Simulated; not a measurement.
**CHF2I: atomisation energy, by script**

The task is an atomisation energy, for CHF2I.

Computed with an electronic-structure code, driven from Python. Level of theory: PBE0+D3(BJ)/def2-SVP.

## (1) Starting point

Bond lengths: F1–C2 1.389 Å, C2–F3 1.354 Å, C2–I4 2.010 Å, C2–H5 1.094 Å. Angles: F1–C2–F3 105.0°, F1–C2–I4 112.7°, F1–C2–H5 108.7°, F3–C2–I4 108.3°, F3–C2–H5 108.2°, I4–C2–H5 113.4°.

Input file chf2i.xyz:

```xyz
5

F     0.21710   -0.55440    1.28180
C     0.14360    0.02450    0.02160
F     0.57710   -0.93400   -0.83040
I    -1.73300    0.52770   -0.49440
H     0.84510    0.86250   -0.02010
```

## (2) Script

File chf2i.py:

```python
# -*- coding: utf-8 -*-
"""Energy to split CHF2I into its atoms."""

from collections import Counter

import dft as az


def energy(molecule, charge=0, unpaired=0):
    calc = (
        molecule.calculation()
        .basis(gaussian="def2-SVP")
        .functional("pbe0", dispersion="d3bj")
    )
    if charge:
        calc = calc.charge(charge)
    if unpaired:
        calc = calc.spin("collinear", total=unpaired)
    return calc.run(threads=1, pin="off").report["free_energy_ev"]

mol = az.Crystal.molecule_from_extxyz("chf2i.xyz")

# unpaired electrons of the ground-state atoms
unpaired = {"F": 1, "C": 2, "I": 1, "H": 1}
counts = Counter(site.symbol for site in mol.cartesian_sites)
atom_energy = {s: energy(az.Crystal.molecule().atom(s, (0, 0, 0)), 0, unpaired[s]) for s in counts}
whole = energy(mol, 0, 0)
for s, e in atom_energy.items():
    print(f"{s:2s} x{counts[s]}  {e:14.5f} eV")
print(f"CHF2I: {whole:.5f} eV")
split = sum(counts[s] * e for s, e in atom_energy.items()) - whole
print(f"atomisation energy (no zero-point term): {96.485332 * split:.1f} kJ/mol, {split / sum(counts.values()):.3f} eV an atom")
```

## (3) The input behind the calls

The package turns the script's settings into the engine's input (first run):

```yaml
crystal:
  periodic: [false, false, false]
  atoms:
    - { symbol: F, position_ang: [0.0, 0.0, 0.0] }
basis:
  gaussian:
    orbitals: def2-SVP
hamiltonian:
  xc: pbe0
  dispersion: d3bj
magnetization:
  spin_polarized: true
  initial_magnetization: 1.0
```

## (4) Launch

On the command line:

```sh
python chf2i.py
```

Output:

```text
F  x2     -2708.86787 eV
C  x1     -1027.52001 eV
I  x1     -8100.40388 eV
H  x1       -13.61361 eV
CHF2I: -14576.17535 eV
atomisation energy (no zero-point term): 1630.8 kJ/mol, 3.380 eV an atom
```

Run time: 3.6 s. Hardware: 1 thread of Arm Neoverse V1, shared host; peak memory 0.2 GiB.

## (5) What changed from run to run

The engine's inputs for some of the other runs:

Run 2, against run 1:

```diff
@@ -4 +4 @@
-    - { symbol: F, position_ang: [0.0, 0.0, 0.0] }
+    - { symbol: C, position_ang: [0.0, 0.0, 0.0] }
@@ -13 +13 @@
-  initial_magnetization: 1.0
+  initial_magnetization: 2.0
```

Run 4, against run 1:

```diff
@@ -4 +4 @@
-    - { symbol: F, position_ang: [0.0, 0.0, 0.0] }
+    - { symbol: H, position_ang: [0.0, 0.0, 0.0] }
```

Run 5, against run 1:

```diff
@@ -4 +4,5 @@
-    - { symbol: F, position_ang: [0.0, 0.0, 0.0] }
+    - { symbol: F, position_ang: [0.2171, -0.5544, 1.2818] }
+    - { symbol: C, position_ang: [0.1436, 0.0245, 0.0216] }
+    - { symbol: F, position_ang: [0.5771, -0.934, -0.8304] }
+    - { symbol: I, position_ang: [-1.733, 0.5277, -0.4944] }
+    - { symbol: H, position_ang: [0.8451, 0.8625, -0.0201] }
@@ -11,3 +14,0 @@
-magnetization:
-  spin_polarized: true
-  initial_magnetization: 1.0
```

## (6) Run by run

From the records of these 5 runs:

```csv
run,system,unpaired or total moment,energy (eV),<S²>,SCF cycles,CPU time (s)
1,F,1,-2708.8679,0.75,11,0.12
2,C,2,-1027.5200,2.00,10,0.1
3,I,1,-8100.4039,0.75,13,0.48
4,H,1,-13.6136,0.75,6,0.04
5,CHF2I,not set,-14576.1754,0.00,17,2.4
```

Totals carry meaning only in balanced differences at one level of theory.

## (7) Outcome

```
                         quantity          value
atomisation energy, no zero point  1630.8 kJ/mol
                    runs compared              5
```

Zero-point motion and spin-orbit terms of the atoms are left out, and both would lower it. 1630.8 kJ/mol from the electronic energies, without the zero-point term. Notes:
- The geometry is a force-field or estimated start, not a minimum of this method, and the basis set is short of its limit. All parts are taken at fixed geometry, without zero-point energy.
- def2 sets replace the cores of elements past krypton by effective core potentials.
- The spin-orbit lowering of heavy atoms is left out.
